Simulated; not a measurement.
# 10 O2 in a periodic box: molecular dynamics, part 2 of 3

Purpose: to see how the packed molecules move, order and perhaps react. The start is relaxed first. Runs: 20 steps of 1 fs under a Langevin thermostat at 500 K; 30 steps of 1 fs under a Langevin thermostat at 500 K. The molecules were packed at random to 1.131 g/cm³.

DFT r2SCAN+D3(BJ), plane waves, PAW, scalar-relativistic, collinear spin. The steps go on from the part before.

### Step 4. Run 1

20 steps of 1 fs under a Langevin thermostat at 500 K, from the relaxed start.

Contents of input.yaml:

```yaml
accuracy: low
crystal:
  lattice:
    - [7.77498, 0.0, 0.0]
    - [0.0, 7.77498, 0.0]
    - [0.0, 0.0, 7.77498]
  atoms:
    - { symbol: O, position: [0.73072156, 0.57135942, 0.67238322], spin: 0.58 }
    - { symbol: O, position: [0.80509663, 0.49729853, 0.55804991], spin: 0.57 }
    - { symbol: O, position: [0.3003268, 0.00637617, 0.4178163], spin: 0.58 }
    - { symbol: O, position: [0.34323266, -0.10170139, 0.31464462], spin: 0.57 }
    - { symbol: O, position: [0.99858246, 0.32348728, 0.89763503], spin: 0.58 }
    - { symbol: O, position: [1.02521043, 0.17053722, 0.88799361], spin: 0.58 }
    - { symbol: O, position: [0.07856333, 0.74448466, 0.98679811], spin: 0.57 }
    - { symbol: O, position: [0.06938848, 0.73556948, 0.8322262], spin: 0.57 }
    - { symbol: O, position: [0.25258876, 0.40208799, 0.57674683], spin: 0.57 }
    - { symbol: O, position: [0.39753307, 0.39426047, 0.52146078], spin: 0.58 }
    - { symbol: O, position: [0.43727317, 0.12590763, 0.86801533], spin: 0.57 }
    - { symbol: O, position: [0.39391346, -0.02189812, 0.85030167], spin: 0.57 }
    - { symbol: O, position: [0.70144976, 0.99436041, 0.57452047], spin: 0.57 }
    - { symbol: O, position: [0.85038791, 0.95133568, 0.56774258], spin: 0.58 }
    - { symbol: O, position: [0.37380655, 0.48737991, 0.10890289], spin: 0.58 }
    - { symbol: O, position: [0.41714954, 0.51920555, -0.03679898], spin: 0.57 }
    - { symbol: O, position: [0.72724557, 0.74304591, 0.20688101], spin: 0.57 }
    - { symbol: O, position: [0.69336675, 0.82220561, 0.0777465], spin: 0.57 }
    - { symbol: O, position: [0.65726599, 0.23076379, 0.21826857], spin: 0.57 }
    - { symbol: O, position: [0.80516821, 0.19105729, 0.24324094], spin: 0.57 }
magnetization:
  spin_polarized: true
basis:
  ecutwfc: 500.0
kpoints:
  mp_grid: { grid: [1, 1, 1] }
hamiltonian:
  xc: r2scan
  dispersion: d3bj
scf:
  occupations: { method: fermi_dirac, width: 0.05 }
  lower_state_search: "off"
md:
  timestep: 1
  n_steps: 20
  ensemble: nvt_langevin
  temperature: 500.0
  initial_velocities: maxwell_boltzmann
  seed: 360852
  friction: 0.02
```

Command:

```sh
$ dft run input.yaml --threads 2 --pin off --max-ram 5120MiB --backend cpu --events-out ev --progress --plain --runs-dir out
```

What it wrote, shortened:

```text
Warning: md: disabling space-group detection — thermal motion breaks the input geometry's symmetry, so no spatial operation reduces the k-mesh or symmetrises the density; time reversal is kept, so that k and −k are solved as one point where they differ and the mesh holds both, and exact [...]
Warning: the engine holds no damping parameters fitted to this dispersion correction and functional, so the run takes those fitted to r2scan beside the three-body term, which d3bj leaves out (hamiltonian.dispersion, under Limitations)
settings of this run that can trade accuracy for cost: accuracy: low. Do not mix this run's numbers with those of runs without the same settings; the input reference describes each key
[...]
Warning: RAYON_NUM_THREADS=2 ignored (pool sized by the plan → 2); use --threads N
[...]
spin-set hold released at iteration 5 (site moments contracting): the magnetisation degrees of freedom join the quasi-Newton model from the next iteration; the mixer history was flushed
[...]
md step     0: t =     0.00 fs  T =   475.0 K  F+E_penalty+E_count = -11320.33842203 eV  E_kin = 1.227970 eV  (15 SCF iters)
[...]
Starting moments: Σ|m| = 11.47 μB on 20 of 20 sites; this step starts from the density that it was given
[...]
spin=Collinear: Resta preconditioning applied to the charge; magnetization (m = ρ↑ − ρ↓) channel mixes plain (no charge-response kernel on spin).
[...]
SCF iter   4: F=-11320.326630 eV  HF=-11320.326498 eV  |F-HF|=1.32e-4  |Δ(HF+E_count)|=   2.74e-4  Δρ=2.04e-4 (↑1.64e-4 ↓2.04e-4)  dr2=1.33e-4  dr2_τ=7.29e-6  dr2_m=8.88e-6  M=20.000 μB ∫|m|=20.734 μB  β_m=1.20  ethr=6.36e-7  ⟨swp⟩=2.5  Hψ=276  notcnv=0  κ⁻¹=8.1e-3(r=3)
```

### Step 5. The log goes on: dynamics from the start

The log, continued, shortened:

```text
SCF iter   5: F=-11320.326651 eV  HF=-11320.326627 eV  |F-HF|=2.38e-5  |Δ(HF+E_count)|=   1.29e-4  Δρ=9.16e-5 (↑8.26e-5 ↓9.16e-5)  dr2=4.13e-5  dr2_τ=1.23e-6  dr2_m=5.53e-7  M=20.000 μB ∫|m|=20.734 μB  β_m=1.20  ethr=1.11e-7  ⟨swp⟩=2.0  Hψ=294  notcnv=0  κ⁻¹=1.0e-3(r=4)
[...]
md step     1: t =     1.00 fs  T =   416.0 K  F+E_penalty+E_count = -11320.32657963 eV  E_kin = 1.075546 eV  (10 SCF iters)
[...]
  atom   6  O      0.03065711    -0.16268921    -0.02000709
  atom   7  O     -0.19690978    -0.00726138    -0.79386844
  atom   8  O      0.19139464     0.03258779     0.80592929
[...]
--- MD trajectory: 20 steps, t = 0.0 → 20.0 fs ---
  final state: T = 454.7 K   F+E_penalty+E_count = -11320.25198272 eV   E_kin = 1.175549 eV
settings of this run that can trade accuracy for cost: accuracy: low. Do not mix this run's numbers with those of runs without the same settings; the input reference describes each key
```

Run time: 9.9 min. Hardware: 2 threads of Arm Neoverse V1, shared host; peak memory 0.95 GiB.

### Step 6. What the atoms did

Every step; energies are changes from step 0; msd is the mean square displacement from the start, the centre of mass held:

```
time (fs)  T (K)  potential energy change (meV/atom)  msd O (Å²)
      0.0    475                                 0.0       0.000
      1.0    416                                 0.6       0.000
      2.0    432                                 2.0       0.000
      3.0    386                                 3.5       0.001
      4.0    334                                 4.9       0.001
      5.0    318                                 5.8       0.001
      6.0    338                                 6.3       0.002
      7.0    344                                 6.5       0.003
      8.0    421                                 6.0       0.003
      9.0    461                                 5.0       0.004
     10.0    453                                 4.0       0.005
     11.0    461                                 3.3       0.006
     12.0    457                                 3.2       0.008
     13.0    473                                 4.0       0.009
     14.0    440                                 5.5       0.010
     15.0    439                                 7.1       0.012
     16.0    465                                 7.9       0.014
     17.0    475                                 7.5       0.015
     18.0    413                                 6.6       0.017
     19.0    433                                 5.4       0.019
     20.0    455                                 4.3       0.021
```

time (fs), T (K) and a bar:
```
      0.0        475 ##############################
      1.0        416 ###################
      2.0        432 ######################
      3.0        386 #############
      4.0        334 ###
      5.0        318 
      6.0        338 ####
      7.0        344 #####
      8.0        421 ####################
      9.0        461 ###########################
     10.0        453 ##########################
     11.0        461 ###########################
     12.0        457 ###########################
     13.0        473 ##############################
     14.0        440 #######################
     15.0        439 #######################
     16.0        465 ############################
     17.0        475 ##############################
     18.0        413 ##################
     19.0        433 ######################
     20.0        455 ##########################
```

Pair distribution over the second half of the run:

```
r (Å)  g O–O
 0.68   0.00
 0.84   0.00
 1.00   0.00
 1.16   5.87
 1.32   2.55
 1.48   0.00
 1.64   0.00
 1.80   0.00
 1.96   0.00
 2.12   0.00
 2.28   0.00
 2.44   0.00
 2.60   0.00
 2.76   0.00
 2.92   0.22
 3.08   1.06
 3.24   2.76
 3.40   2.39
 3.56   1.34
 3.72   1.38
```

First peaks of g(r) (not always the tallest), and, where a minimum follows, the mean number of second-named atoms round a first-named one up to the next minimum:

```
pair  peak (Å)  height  minimum (Å)  neighbours
 O–O      1.24     6.8         1.40         1.0
```

### Step 7. Snapshots as a file

Extended XYZ, with forces in eV/Å:

```xyz
20
Lattice="7.775 0.000 0.000 0.000 7.775 0.000 0.000 0.000 7.775" Properties=species:S:1:pos:R:3:forces:R:3 pbc="T T T" time_fs=4.0 T=334 dE=0.0978
O     5.668    4.445    5.242    0.249   -0.242   -0.401
O     6.252    3.897    4.332   -0.258    0.234    0.408
O     2.333    0.062    3.258    0.455   -1.135   -1.063
O     2.683   -0.792    2.447   -0.456    1.125    1.059
O     7.768    2.502    6.951    0.042   -0.258    0.001
O     7.949    1.307    6.905   -0.038    0.259    0.002
O     0.634    5.777    7.671   -0.025   -0.011   -0.176
O     0.511    5.702    6.472    0.025    0.017    0.175
O     1.961    3.110    4.521    1.738   -0.135   -0.720
O     3.098    3.022    4.053   -1.738    0.144    0.718
O     3.381    0.971    6.750    0.120    0.419    0.052
O     3.054   -0.176    6.614   -0.118   -0.419   -0.052
O     5.441    7.746    4.451   -0.796    0.218    0.035
O     6.594    7.435    4.397    0.803   -0.229   -0.033
O     2.937    3.760    0.844   -0.190   -0.162    0.639
O     3.239    4.058   -0.275    0.179    0.161   -0.645
O     5.678    5.783    1.633   -0.481    1.034   -1.687
O     5.388    6.411    0.611    0.481   -1.038    1.689
O     5.129    1.824    1.681    1.108   -0.356    0.182
O     6.277    1.451    1.871   -1.101    0.370   -0.181
20
Lattice="7.775 0.000 0.000 0.000 7.775 0.000 0.000 0.000 7.775" Properties=species:S:1:pos:R:3:forces:R:3 pbc="T T T" time_fs=8.0 T=421 dE=0.1207
O     5.655    4.440    5.250   -0.183    0.151    0.262
O     6.247    3.924    4.341    0.170   -0.158   -0.259
O     2.336    0.062    3.271    0.460   -1.145   -1.073
O     2.689   -0.791    2.460   -0.464    1.130    1.066
O     7.770    2.497    6.916    0.044   -0.344    0.015
O     7.926    1.296    6.905   -0.039    0.341   -0.009
O     0.648    5.764    7.654    0.032    0.027    0.353
O     0.486    5.682    6.467   -0.034   -0.015   -0.350
O     1.957    3.087    4.545    1.819   -0.161   -0.788
O     3.088    2.987    4.059   -1.812    0.177    0.783
O     3.364    0.971    6.757   -0.192   -0.721   -0.087
O     3.051   -0.195    6.613    0.195    0.720    0.088
O     5.421    7.760    4.442   -0.408    0.109    0.019
O     6.582    7.463    4.378    0.418   -0.125   -0.009
O     2.962    3.728    0.852    0.233    0.343   -1.035
O     3.246    4.084   -0.281   -0.250   -0.341    1.026
O     5.690    5.796    1.641   -0.400    0.828   -1.370
O     5.395    6.414    0.621    0.401   -0.833    1.369
O     5.150    1.855    1.671    1.900   -0.720    0.294
O     6.293    1.421    1.850   -1.890    0.738   -0.294
20
Lattice="7.775 0.000 0.000 0.000 7.775 0.000 0.000 0.000 7.775" Properties=species:S:1:pos:R:3:forces:R:3 pbc="T T T" time_fs=12.0 T=457 dE=0.0641
O     5.631    4.438    5.260   -0.306    0.237    0.440
O     6.235    3.956    4.344    0.290   -0.243   -0.440
O     2.346    0.061    3.280   -0.042    0.050    0.070
O     2.699   -0.768    2.482    0.036   -0.071   -0.079
O     7.775    2.492    6.872    0.047   -0.523    0.039
O     7.898    1.286    6.902   -0.043    0.516   -0.031
O     0.645    5.741    7.641   -0.033   -0.001   -0.069
O     0.460    5.664    6.451    0.032    0.017    0.075
O     1.967    3.059    4.556   -0.856    0.085    0.373
O     3.053    2.951    4.072    0.872   -0.062   -0.381
O     3.339    0.969    6.766   -0.216   -0.932   -0.118
O     3.060   -0.208    6.614    0.218    0.930    0.121
O     5.402    7.778    4.438    0.175   -0.035   -0.017
O     6.575    7.497    4.362   -0.161    0.013    0.034
O     2.994    3.696    0.854    0.339    0.635   -1.619
O     3.256    4.119   -0.272   -0.362   -0.632    1.605
O     5.697    5.812    1.639    0.207   -0.425    0.723
O     5.406    6.397    0.639   -0.207    0.422   -0.725
O     5.187    1.868    1.660    0.987   -0.416    0.145
O     6.301    1.400    1.830   -0.976    0.436   -0.144
20
Lattice="7.775 0.000 0.000 0.000 7.775 0.000 0.000 0.000 7.775" Properties=species:S:1:pos:R:3:forces:R:3 pbc="T T T" time_fs=16.0 T=465 dE=0.1577
O     5.596    4.433    5.280    0.202   -0.149   -0.323
O     6.222    3.982    4.347   -0.216    0.143    0.320
O     2.353    0.062    3.281   -0.781    1.692    1.654
O     2.713   -0.745    2.505    0.772   -1.719   -1.666
O     7.775    2.486    6.829    0.049   -0.785    0.075
O     7.867    1.274    6.893   -0.042    0.775   -0.065
O     0.641    5.718    7.626   -0.120   -0.017   -0.524
O     0.431    5.661    6.432    0.120    0.038    0.533
O     1.969    3.037    4.553   -3.382    0.344    1.498
O     3.027    2.929    4.082    3.404   -0.316   -1.509
O     3.315    0.962    6.776    0.040    0.169    0.023
O     3.085   -0.209    6.618   -0.044   -0.172   -0.021
O     5.383    7.792    4.433    0.228   -0.041   -0.025
O     6.561    7.531    4.349   -0.211    0.015    0.045
O     3.027    3.666    0.836    0.048    0.244   -0.459
O     3.254    4.158   -0.249   -0.077   -0.242    0.443
O     5.704    5.822    1.656    0.361   -0.714    1.263
O     5.415    6.387    0.651   -0.360    0.712   -1.267
O     5.227    1.876    1.659   -0.558    0.250   -0.084
O     6.310    1.387    1.805    0.568   -0.227    0.087
20
Lattice="7.775 0.000 0.000 0.000 7.775 0.000 0.000 0.000 7.775" Properties=species:S:1:pos:R:3:forces:R:3 pbc="T T T" time_fs=20.0 T=455 dE=0.0864
O     5.557    4.424    5.296    0.391   -0.244   -0.584
O     6.207    4.016    4.352   -0.403    0.239    0.581
O     2.352    0.077    3.298   -0.444    0.898    0.886
O     2.727   -0.741    2.520    0.431   -0.933   -0.901
O     7.775    2.475    6.792   -0.026    0.148    0.030
O     7.845    1.278    6.890    0.031   -0.163   -0.020
O     0.638    5.697    7.608   -0.197   -0.007   -0.794
O     0.399    5.665    6.415    0.191    0.033    0.806
O     1.940    3.019    4.561   -0.819    0.086    0.353
O     3.027    2.910    4.078    0.848   -0.049   -0.369
O     3.293    0.957    6.783    0.168    0.994    0.134
O     3.107   -0.211    6.625   -0.175   -0.999   -0.132
O     5.370    7.795    4.430   -0.215    0.057    0.010
O     6.543    7.553    4.321    0.238   -0.084    0.020
O     3.056    3.632    0.808   -0.238   -0.480    0.946
O     3.252    4.202   -0.220    0.207    0.478   -0.964
O     5.713    5.822    1.677    0.085   -0.170    0.304
O     5.421    6.375    0.651   -0.081    0.170   -0.310
O     5.259    1.874    1.658   -1.272    0.594   -0.152
O     6.330    1.373    1.776    1.279   -0.567    0.158
```

Reading of run 1. Against a set 500 K the second half averages 451 K with a spread of 18 K (in equilibrium 20 atoms would scatter by about 91 K, over a far longer run). Over the second half O atoms stand 0.1 Å (root mean square) from where they began, and the farthest move is 0.2 Å.

### Step 8. Run 2

30 steps of 1 fs under a Langevin thermostat at 500 K, starting from the last frame of an earlier run, with new velocities.

Contents of input.yaml:

```yaml
accuracy: low
crystal:
  lattice:
    - [7.77498, 0.0, 0.0]
    - [0.0, 7.77498, 0.0]
    - [0.0, 0.0, 7.77498]
  atoms:
    - { symbol: O, position: [0.71478542, 0.56893492, 0.6811385], spin: 1.0 }
    - { symbol: O, position: [0.79828471, 0.51650052, 0.55978253], spin: 1.0 }
    - { symbol: O, position: [0.30244152, 0.00986717, 0.42413915], spin: 1.0 }
    - { symbol: O, position: [0.35066993, -0.09525406, 0.32411156], spin: 1.0 }
    - { symbol: O, position: [1.00003799, 0.31838709, 0.87353161], spin: 1.0 }
    - { symbol: O, position: [1.00903133, 0.16430322, 0.88613439], spin: 1.0 }
    - { symbol: O, position: [0.08209799, 0.73267389, 0.97853359], spin: 1.0 }
    - { symbol: O, position: [0.05131889, 0.72863078, 0.82512182], spin: 1.0 }
    - { symbol: O, position: [0.24953308, 0.38833682, 0.58656942], spin: 1.0 }
    - { symbol: O, position: [0.38936143, 0.3742288, 0.52454983], spin: 1.0 }
    - { symbol: O, position: [0.42351436, 0.12312767, 0.87240437], spin: 1.0 }
    - { symbol: O, position: [0.39962154, -0.02708414, 0.85213327], spin: 1.0 }
    - { symbol: O, position: [0.69066051, 1.00258798, 0.56976231], spin: 1.0 }
    - { symbol: O, position: [0.84153551, 0.97139038, 0.55575227], spin: 1.0 }
    - { symbol: O, position: [0.39301319, 0.46715142, 0.10397293], spin: 1.0 }
    - { symbol: O, position: [0.41829434, 0.54047497, -0.02831917], spin: 1.0 }
    - { symbol: O, position: [0.73480819, 0.74883179, 0.21563766], spin: 1.0 }
    - { symbol: O, position: [0.69721, 0.81997267, 0.08376906], spin: 1.0 }
    - { symbol: O, position: [0.67644982, 0.24105325, 0.21321763], spin: 1.0 }
    - { symbol: O, position: [0.81418994, 0.17656559, 0.22844037], spin: 1.0 }
magnetization:
  spin_polarized: true
basis:
  ecutwfc: 500.0
kpoints:
  mp_grid: { grid: [1, 1, 1] }
hamiltonian:
  xc: r2scan
  dispersion: d3bj
scf:
  occupations: { method: fermi_dirac, width: 0.05 }
  lower_state_search: "off"
md:
  timestep: 1
  n_steps: 30
  ensemble: nvt_langevin
  temperature: 500.0
  initial_velocities: maxwell_boltzmann
  seed: 949934
  friction: 0.01
```

Command:

```sh
$ dft run input.yaml --threads 2 --pin off --max-ram 5120MiB --backend cpu --events-out ev --progress --plain --runs-dir out
```

What it wrote, shortened:

```text
Warning: md: disabling space-group detection — thermal motion breaks the input geometry's symmetry, so no spatial operation reduces the k-mesh or symmetrises the density; time reversal is kept, so that k and −k are solved as one point where they differ and the mesh holds both, and exact [...]
Warning: the engine holds no damping parameters fitted to this dispersion correction and functional, so the run takes those fitted to r2scan beside the three-body term, which d3bj leaves out (hamiltonian.dispersion, under Limitations)
settings of this run that can trade accuracy for cost: accuracy: low. Do not mix this run's numbers with those of runs without the same settings; the input reference describes each key
[...]
Warning: RAYON_NUM_THREADS=2 ignored (pool sized by the plan → 2); use --threads N
[...]
spin=Collinear: Resta preconditioning applied to the charge; magnetization (m = ρ↑ − ρ↓) channel mixes plain (no charge-response kernel on spin).
[...]
spin-set hold released at iteration 5 (site moments contracting): the magnetisation degrees of freedom join the quasi-Newton model from the next iteration; the mixer history was flushed
[...]
md step     0: t =     0.00 fs  T =   475.0 K  F+E_penalty+E_count = -11320.25198273 eV  E_kin = 1.227970 eV  (13 SCF iters)
[...]
md step     3: t =     3.00 fs  T =   436.2 K  F+E_penalty+E_count = -11320.19423551 eV  E_kin = 1.127645 eV  (10 SCF iters)
[...]
md step     4: t =     4.00 fs  T =   409.4 K  F+E_penalty+E_count = -11320.15486519 eV  E_kin = 1.058258 eV  (10 SCF iters)
```

### Step 9. The output, continued: dynamics from the last frame of the run before

The log, continued, shortened:

```text
[...]
spin=Collinear: Resta preconditioning applied to the charge; magnetization (m = ρ↑ − ρ↓) channel mixes plain (no charge-response kernel on spin).
md step     5: t =     5.00 fs  T =   391.8 K  F+E_penalty+E_count = -11320.12462559 eV  E_kin = 1.012847 eV  (10 SCF iters)
[...]
md step    11: t =    11.00 fs  T =   448.1 K  F+E_penalty+E_count = -11320.17597662 eV  E_kin = 1.158426 eV  (10 SCF iters)
[...]
  atom   6  O      0.05936096    -0.39761515     0.16067599
  atom   7  O      0.10639116     0.38126045     1.39865865
  atom   8  O     -0.12647874    -0.35430057    -1.41398938
[...]
--- MD trajectory: 30 steps, t = 0.0 → 30.0 fs ---
  final state: T = 424.7 K   F+E_penalty+E_count = -11320.12375680 eV   E_kin = 1.098002 eV
settings of this run that can trade accuracy for cost: accuracy: low. Do not mix this run's numbers with those of runs without the same settings; the input reference describes each key
```

It took 15 min on 2 threads of Arm Neoverse V1, shared host; peak memory 0.93 GiB.

### Step 10. The trajectory

The trajectory, every 3 steps (energies from step 0); msd is the mean square displacement from the start, the centre of mass held:

```
time (fs)  T (K)  potential energy change (meV/atom)  msd O (Å²)
      0.0    475                                 0.0       0.000
      3.0    436                                 2.9       0.001
      6.0    417                                 7.0       0.002
      9.0    442                                 4.3       0.005
     12.0    426                                 4.5       0.008
     15.0    453                                 6.5       0.013
     18.0    468                                 5.3       0.018
     21.0    457                                 2.2       0.025
     24.0    432                                 5.0       0.032
     27.0    408                                 7.8       0.040
     30.0    425                                 6.4       0.048
```

time (fs), T (K) and a bar:
```
      0.0        475 ##############################
      1.0        468 ###########################
      3.0        436 ################
      4.0        409 ######
      5.0        392 
      7.0        415 ########
      8.0        400 ###
      9.0        442 ##################
     10.0        451 #####################
     12.0        426 ############
     13.0        405 #####
     14.0        434 ###############
     16.0        446 ####################
     17.0        465 ##########################
     18.0        468 ###########################
     20.0        448 ####################
     21.0        457 #######################
     22.0        450 #####################
     23.0        445 ###################
     25.0        429 ##############
     26.0        394 #
     27.0        408 ######
     29.0        423 ###########
     30.0        425 ############
```

Pair distribution over the second half of the run:

```
r (Å)  g O–O
 0.68   0.00
 0.84   0.00
 1.00   0.00
 1.16   5.86
 1.32   2.55
 1.48   0.00
 1.64   0.00
 1.80   0.00
 1.96   0.00
 2.12   0.00
 2.28   0.00
 2.44   0.00
 2.60   0.03
 2.76   0.30
 2.92   0.28
 3.08   0.98
 3.24   2.25
 3.40   2.29
 3.56   1.58
 3.72   1.08
```

First peaks of g(r) (not always the tallest), and, where a minimum follows, the mean number of second-named atoms round a first-named one up to the next minimum:

```
pair  peak (Å)  height  minimum (Å)  neighbours
 O–O      1.24     6.8         1.40         1.0
```

(Continued in part 3 of 3.)
